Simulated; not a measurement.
**Lr³⁺ in [Hg] 5f14 6p5.5 7p0.5: an all-electron calculation**

What are the levels of the lawrencium ion Lr3+, how large are its shells, and how does its energy divide?

The numbers are computed with a radial shooting solver on a logarithmic mesh, Libxc functionals (scalar-relativistic Kohn-Sham, exchange-only r2SCAN, spin-polarised, spherical densities, finite nucleus; open shells are filled with parallel spins first), except any that are marked as measured or tabulated.

**1. What is computed**

- element: lawrencium (Z = 103)
- charge: +3
- electrons: 100
- configuration: [Hg] 5f14 6p5.5 7p0.5
- nuclear rms radius: 5.9465 fm

In the logs a row gives level, spin channel, occupation and eigenvalue; Etot, Ekin, Encl (electron-nucleus), Eh (Hartree) and Exc are energies, all in hartree; err is the last residual, it the number of iterations.

**2. The calculation**

Input:

```text
Z 103
configuration [Hg] 5f14 6p5.5 7p0.5
relativity scalar-relativistic
functional r2scan,
spin polarised
nucleus finite rms 5.9465 fm
c 137.035999084
```

On the command line:

```
$ python run_ks.py task.json out
```

This one command runs every case of the session in turn.

Log:

```text
1s      1   1.0000       -5657.12762245
2s      1   1.0000       -1109.27962518
2p      1   3.0000        -878.70110289
3s      1   1.0000        -291.21285559
3p      1   3.0000        -228.61650582
3d      1   5.0000        -183.49031596
4s      1   1.0000         -79.96782053
4p      1   3.0000         -59.57088022
4d      1   5.0000         -42.27580985
4f      1   7.0000         -25.15283315
5s      1   1.0000         -19.53517118
5p      1   3.0000         -12.98967399
5d      1   5.0000          -6.96635899
5f      1   7.0000          -1.46535716
6s      1   1.0000          -3.68719752
6p      1   3.0000          -2.14036258
7p      1   0.5000          -0.67459805
1s      2   1.0000       -5657.12583394
2s      2   1.0000       -1109.27919890
2p      2   3.0000        -878.70010223
3s      2   1.0000        -291.21259240
3p      2   3.0000        -228.61618298
3d      2   5.0000        -183.48982251
4s      2   1.0000         -79.96655264
4p      2   3.0000         -59.56962906
4d      2   5.0000         -42.27440945
4f      2   7.0000         -25.15156741
5s      2   1.0000         -19.53163629
5p      2   3.0000         -12.98740922
5d      2   5.0000          -6.96354340
5f      2   7.0000          -1.45570458
6s      2   1.0000          -3.66495482
6p      2   2.5000          -2.11422672
7p      2   0.0000          -0.60913272
Etot -37487.775530508414
Ekin 46611.987582666814
Encl -97134.24061902735
Eh 13608.987602441372
Exc -574.5100965892498
err 2.584469670380726e-06
it 13
```

Residual by iteration: 2.8e+01, 1.3e+01, 1.9e+00, 1.8e+00, 4.1e-01, 8.3e-02, 7.1e-04, 4.4e-03, 2.0e-04, 1.0e-04, 3.1e-05, 2.6e-06, 2.6e-06.

**3. Radial structure**

Sizes of the orbitals, from the radial functions (bohr):

```tsv
level	occupation	energy (eV)	<r>	outermost maximum (interpolated)	90 % within	nodes
1s up	1	-153938	0.01142	0.00649	0.0215	0
1s down	1	-153938	0.01142	0.00649	0.0215	0
2s up	1	-30185	0.04789	0.0401	0.0753	1
2s down	1	-30185	0.04789	0.0401	0.0753	1
2p up	3	-23911	0.04633	0.0357	0.0761	0
2p down	3	-23911	0.04633	0.0357	0.0761	0
3s up	1	-7924.3	0.1240	0.115	0.183	2
3s down	1	-7924.3	0.1240	0.115	0.183	2
3p up	3	-6221.0	0.1311	0.120	0.196	1
3p down	3	-6221.0	0.1311	0.120	0.196	1
3d up	5	-4993.0	0.1202	0.0993	0.186	0
3d down	5	-4993.0	0.1202	0.0993	0.186	0
4s up	1	-2176.0	0.2657	0.254	0.379	3
4s down	1	-2176.0	0.2657	0.254	0.379	3
4p up	3	-1621.0	0.2913	0.277	0.420	2
4p down	3	-1621.0	0.2913	0.277	0.420	2
4d up	5	-1150.4	0.3010	0.280	0.443	1
4d down	5	-1150.3	0.3010	0.280	0.443	1
4f up	7	-684.44	0.2898	0.239	0.443	0
4f down	7	-684.41	0.2898	0.239	0.443	0
5s up	1	-531.58	0.5377	0.516	0.757	4
5s down	1	-531.48	0.5377	0.516	0.757	4
5p up	3	-353.47	0.6118	0.580	0.868	3
5p down	3	-353.41	0.6118	0.580	0.868	3
5d up	5	-189.56	0.7029	0.643	1.02	2
5d down	5	-189.49	0.7025	0.643	1.02	2
6s up	1	-100.33	1.174	1.08	1.67	5
6s down	1	-99.729	1.172	1.07	1.67	5
6p up	3	-58.242	1.471	1.31	2.12	4
6p down	2.5	-57.531	1.470	1.31	2.11	4
5f up	7	-39.874	0.9757	0.761	1.54	1
5f down	7	-39.612	0.9717	0.760	1.53	1
7p up	0.5	-18.357	3.681	3.39	5.17	5
```

Radial density 4πr²ρ:

```tsv
r (bohr)	4πr²ρ (e/bohr)
0.000487	17.36
0.000787	31.18
0.00127	53.46
0.00206	85.64
0.00332	123.6
0.00537	151.9
0.00861	150.7
0.0139	133.7
0.0225	165.2
0.0363	209.8
0.0587	167.8
0.0949	204.0
0.153	145.0
0.248	156.2
0.400	67.52
0.647	54.96
1.04	24.98
1.68	7.164
2.71	0.6052
4.38	0.1337
```

Electron localisation function: r (bohr), ELF and a bar.

```
 0.000487  1.00 ##############################
 0.000787  1.00 ##############################
  0.00127  1.00 ##############################
  0.00206  1.00 ##############################
  0.00332  1.00 ##############################
  0.00537  0.98 #############################
  0.00861  0.82 #########################
   0.0139  0.37 ###########
   0.0225  0.51 ###############
   0.0363  0.75 ######################
   0.0587  0.37 ###########
   0.0949  0.66 ####################
    0.153  0.38 ###########
    0.248  0.69 #####################
    0.400  0.31 #########
    0.647  0.64 ###################
     1.04  0.46 ##############
     1.68  0.46 ##############
     2.71  0.03 #
     4.38  0.19 ######
```

Slater integrals of the outer shells (eV):

```tsv
integral	shells	value
F0	7p, 7p	6.652
F2	7p, 7p	3.753
F0	7p, 5f	8.510
F2	7p, 5f	1.425
G2	7p, 5f	0.370
G4	7p, 5f	0.332
F0	7p, 6p	8.227
F2	7p, 6p	2.142
G0	7p, 6p	0.378
G2	7p, 6p	0.532
```

X-ray form factor f at sin θ/λ (1/Å): 0.05: 99.06, 0.15: 92.82, 0.25: 83.75, 0.4: 70.08, 0.6: 56.45, 1: 40.44, 1.5: 29.20.

**4. Results**

```
                        quantity                   value
                    total energy     -37487.7755 hartree
exchange-correlation share of it                  1.53 %
                            −T/E                  1.2434
          highest occupied level       7p up, -18.357 eV
    most extended occupied level  7p up, <r> = 3.68 bohr
 radius at density 0.001 e/bohr³               3.88 bohr
    maxima of the radial density                       5
```

What this shows: 7 principal shells are occupied and 5 maxima appear in the radial density; where shells overlap, one shows as a shoulder or not at all. Relativity lifts −T/E to 1.243. This is not the tabulated ground configuration, so its levels and sizes aren't those of the ground state, and no measured value stands beside it.

The run behind this took 0.43 s of wall time on one thread (processor not recorded).
